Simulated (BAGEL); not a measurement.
# PBE0/6-31G(d) (density fitting with qzvpp-jkfit, spherical functions) run of CH3AlClFO (SMILES C[O][Al]([F])[Cl])

What is the energy change on altering one bond length of CH3AlClFO at PBE0/6-31G* (density fitting with qzvpp-jkfit, spherical functions)? 

The calculation is run with BAGEL 1.2.2.

1 further run of the same task is left out (set aside as unsound or not needed).

### Step 1. The system as given

CH3AlClFO has 8 atoms, charge 0, and is taken as a singlet. SMILES: `C[O][Al]([F])[Cl]`. The shape is that of a PBE0-D4/def2-TZVP optimisation. This is one conformer, not always the lowest.

Bond lengths: C1–O2 1.402 Å, O2–Al3 1.663 Å, Al3–F4 1.635 Å, Al3–Cl5 2.077 Å, C1–H6 1.094 Å, C1–H7 1.094 Å, C1–H8 1.096 Å. Angles: C1–O2–Al3 136.1°, O2–Al3–F4 119.1°, O2–Al3–Cl5 121.9°, F4–Al3–Cl5 119.0°, O2–C1–H6 109.7°, O2–C1–H7 109.7°, O2–C1–H8 112.4°, H6–C1–H7 108.2°, H6–C1–H8 108.4°, H7–C1–H8 108.4°.

### Step 2. The energy at PBE0/6-31G(d) (density fitting with qzvpp-jkfit, spherical functions)

Input file input.json:

```json
{ "bagel" : [

{
  "title" : "molecule",
  "basis" : "6-31gs.json",
  "df_basis" : "qzvpp-jkfit",
  "angstrom" : true,
  "geometry" : [
    { "atom" : "C", "xyz" : [      -0.623500,      -0.334400,       1.085600 ] },
    { "atom" : "O", "xyz" : [       0.309000,      -0.603600,       0.074200 ] },
    { "atom" : "Al", "xyz" : [       0.868700,       0.181400,      -1.280700 ] },
    { "atom" : "F", "xyz" : [       2.009500,      -0.538900,      -2.203500 ] },
    { "atom" : "Cl", "xyz" : [       0.159600,       2.052200,      -1.836800 ] },
    { "atom" : "H", "xyz" : [      -0.125400,      -0.347400,       2.059100 ] },
    { "atom" : "H", "xyz" : [      -1.398200,      -1.106400,       1.087900 ] },
    { "atom" : "H", "xyz" : [      -1.107500,       0.640200,       0.958300 ] }
  ]
},

{ "title" : "ks", "xc_func" : "pbe0" },

{ "title" : "print", "file" : "orbitals.molden", "orbitals" : true }

]}
```

The basis set 6-31G* is read from a file made from the Basis Set Exchange's data (not shown).

The run is started by

```console
$ BAGEL_NUM_THREADS=1 BAGEL input.json > input.out
```

Output:

```text
* using 1 threads per process

  ===============================================================
  ===============================================================

  *** Geometry ***

  { "atom" : "C", "xyz" : [     -1.178244,     -0.631924,      2.051487 ] },
  { "atom" : "O", "xyz" : [      0.583925,     -1.140639,      0.140218 ] },
  { "atom" : "Al", "xyz" : [      1.641605,      0.342796,     -2.420172 ] },
  { "atom" : "F", "xyz" : [      3.797405,     -1.018373,     -4.164012 ] },
  { "atom" : "Cl", "xyz" : [      0.301600,      3.878096,     -3.471049 ] },
  { "atom" : "H", "xyz" : [     -0.236972,     -0.656491,      3.891135 ] },
  { "atom" : "H", "xyz" : [     -2.642215,     -2.090793,      2.055833 ] },
  { "atom" : "H", "xyz" : [     -2.092872,      1.209803,      1.810925 ] },

  Number of auxiliary basis functions:      539

  Since a DF basis is specified, we compute 2- and 3-index integrals:
    o Being stored without compression. Storage requirement is 0.030 GB

  Number of basis functions:       84
  Number of electrons      :       56

    * METHOD: MOLECULE                             0.31

  *** Kohn-Sham DFT ***

    * Removing 14545 points whose weight is below 1.00e-10
    * Grid points: 104703

  === Nuclear Repulsion ===
   272.9131686643

       - DIIS with orbital gradients will be used.

  === KS iteration (pbe0 / 6-31gs.json) ===
      0       -882.75780115          0.11761718           0.40
      1       -793.23583853          0.20889804           0.43
      2       -778.01197693          0.21948324           0.40
      3       -873.20486438          0.17492042           0.43
      4       -909.39851328          0.07938019           0.43
      5       -916.92446691          0.02489584           0.38
      6       -917.17735849          0.00950660           0.44
      7       -917.23723024          0.00507760           0.40
      8       -917.25589007          0.00230660           0.38
      9       -917.25808647          0.00051028           0.44
     10       -917.25828793          0.00012839           0.41
     11       -917.25829831          0.00002991           0.42
     12       -917.25829878          0.00000387           0.44
     13       -917.25829878          0.00000108           0.40
     14       -917.25829878          0.00000059           0.44
     15       -917.25829879          0.00000013           0.41
     16       -917.25829879          0.00000005           0.40
     17       -917.25829879          0.00000001           0.43
     18       -917.25829879          0.00000000           0.40
    * SCF iteration converged.

    * Permanent dipole moment:
           (    0.479725,     0.050332,    -0.670945) a.u.

    * METHOD: KS                                   8.37

    * METHOD: PRINT                                0.01

  ===============================================================
```

It took 9 s on 1 thread of Arm Neoverse V2, shared host; peak memory 0.45 GiB.

### Step 3. The distorted shape at the same level

Input file dft.json:

```json
{ "bagel" : [

{
  "title" : "molecule",
  "basis" : "6-31gs.json",
  "df_basis" : "qzvpp-jkfit",
  "angstrom" : true,
  "geometry" : [
    { "atom" : "C", "xyz" : [      -0.903251,      -0.253640,       1.389021 ] },
    { "atom" : "O", "xyz" : [       0.309000,      -0.603600,       0.074200 ] },
    { "atom" : "Al", "xyz" : [       0.868700,       0.181400,      -1.280700 ] },
    { "atom" : "F", "xyz" : [       2.009500,      -0.538900,      -2.203500 ] },
    { "atom" : "Cl", "xyz" : [       0.159600,       2.052200,      -1.836800 ] },
    { "atom" : "H", "xyz" : [      -0.405151,      -0.266640,       2.362521 ] },
    { "atom" : "H", "xyz" : [      -1.677951,      -1.025640,       1.391321 ] },
    { "atom" : "H", "xyz" : [      -1.387251,       0.720960,       1.261721 ] }
  ]
},

{
  "title" : "ks",
  "xc_func" : "pbe0",
  "charge" : 0
},

{
  "title" : "print",
  "file" : "orbitals.molden",
  "orbitals" : true
}

]}
```

The basis set 6-31G* is read from a file made from the Basis Set Exchange's data (not shown).

The run is started by

```console
$ BAGEL_NUM_THREADS=1 BAGEL dft.json > dft.out
```

Output:

```text
* using 1 threads per process

  ===============================================================
  ===============================================================

  *** Geometry ***

  { "atom" : "C", "xyz" : [     -1.706897,     -0.479310,      2.624869 ] },
  { "atom" : "O", "xyz" : [      0.583925,     -1.140639,      0.140218 ] },
  { "atom" : "Al", "xyz" : [      1.641605,      0.342796,     -2.420172 ] },
  { "atom" : "F", "xyz" : [      3.797405,     -1.018373,     -4.164012 ] },
  { "atom" : "Cl", "xyz" : [      0.301600,      3.878096,     -3.471049 ] },
  { "atom" : "H", "xyz" : [     -0.765624,     -0.503877,      4.464518 ] },
  { "atom" : "H", "xyz" : [     -3.170868,     -1.938179,      2.629216 ] },
  { "atom" : "H", "xyz" : [     -2.621524,      1.362417,      2.384307 ] },

  Number of auxiliary basis functions:      539

  Since a DF basis is specified, we compute 2- and 3-index integrals:
    o Being stored without compression. Storage requirement is 0.030 GB

  Number of basis functions:       84
  Number of electrons      :       56

    * METHOD: MOLECULE                             0.30

  *** Kohn-Sham DFT ***

    * Removing 13814 points whose weight is below 1.00e-10
    * Grid points: 105434

  === Nuclear Repulsion ===
   263.2513846877

       - DIIS with orbital gradients will be used.

  === KS iteration (pbe0 / 6-31gs.json) ===
      0       -881.08878915          0.10846164           0.45
      1       -777.09064296          0.13882102           0.43
      2       -799.15318781          0.16744654           0.39
      3       -895.65723227          0.08160519           0.44
      4       -912.62601209          0.07954078           0.41
      5       -910.71391830          0.06076432           0.42
      6       -916.48203274          0.03446955           0.43
      7       -916.56049935          0.03374418           0.39
      8       -916.56027045          0.03539775           0.44
      9       -916.76986644          0.02284486           0.41
     10       -917.16051407          0.00812357           0.40
     11       -917.19579505          0.00192718           0.44
     12       -917.19785797          0.00043003           0.40
     13       -917.19795436          0.00014980           0.44
     14       -917.19796540          0.00003656           0.41
     15       -917.19796621          0.00000986           0.41
     16       -917.19796632          0.00000339           0.45
     17       -917.19796632          0.00000294           0.45
     18       -917.19796633          0.00000069           0.40
     19       -917.19796633          0.00000015           0.44
     20       -917.19796633          0.00000009           0.41
     21       -917.19796633          0.00000006           0.41
     22       -917.19796633          0.00000001           0.44
     23       -917.19796633          0.00000001           0.40
    * SCF iteration converged.

    * Permanent dipole moment:
           (    0.884772,     0.030992,    -1.187536) a.u.

    * METHOD: KS                                  10.61

    * METHOD: PRINT                                0.01

  ===============================================================
```

It took 11 s on 1 thread of Arm Neoverse V2, shared host; peak memory 0.45 GiB.

### Step 4. Outcome

Level: PBE0/6-31G* (density fitting with qzvpp-jkfit, spherical functions).

| quantity | value |
| --- | --- |
| first shape: total energy | -917.25830 Eh |
| first shape: dipole moment | 2.10 D |
| first shape: HOMO energy | -8.56 eV |
| first shape: LUMO energy | -0.81 eV |
| first shape: HOMO–LUMO gap | 7.75 eV |
| distorted shape: total energy | -917.19797 Eh |
| distorted shape: dipole moment | 3.76 D |
| distorted shape: HOMO energy | -8.62 eV |
| distorted shape: LUMO energy | -1.39 eV |
| distorted shape: HOMO–LUMO gap | 7.23 eV |
| energy change with the C1–O2 bond stretched from 1.402 to 1.822 Å | 1.642 eV |

With the C1–O2 bond stretched from 1.402 to 1.822 Å the energy rises by 1.64 eV (158 kJ/mol). The first shape isn't relaxed at this level, so the change isn't measured from a minimum.
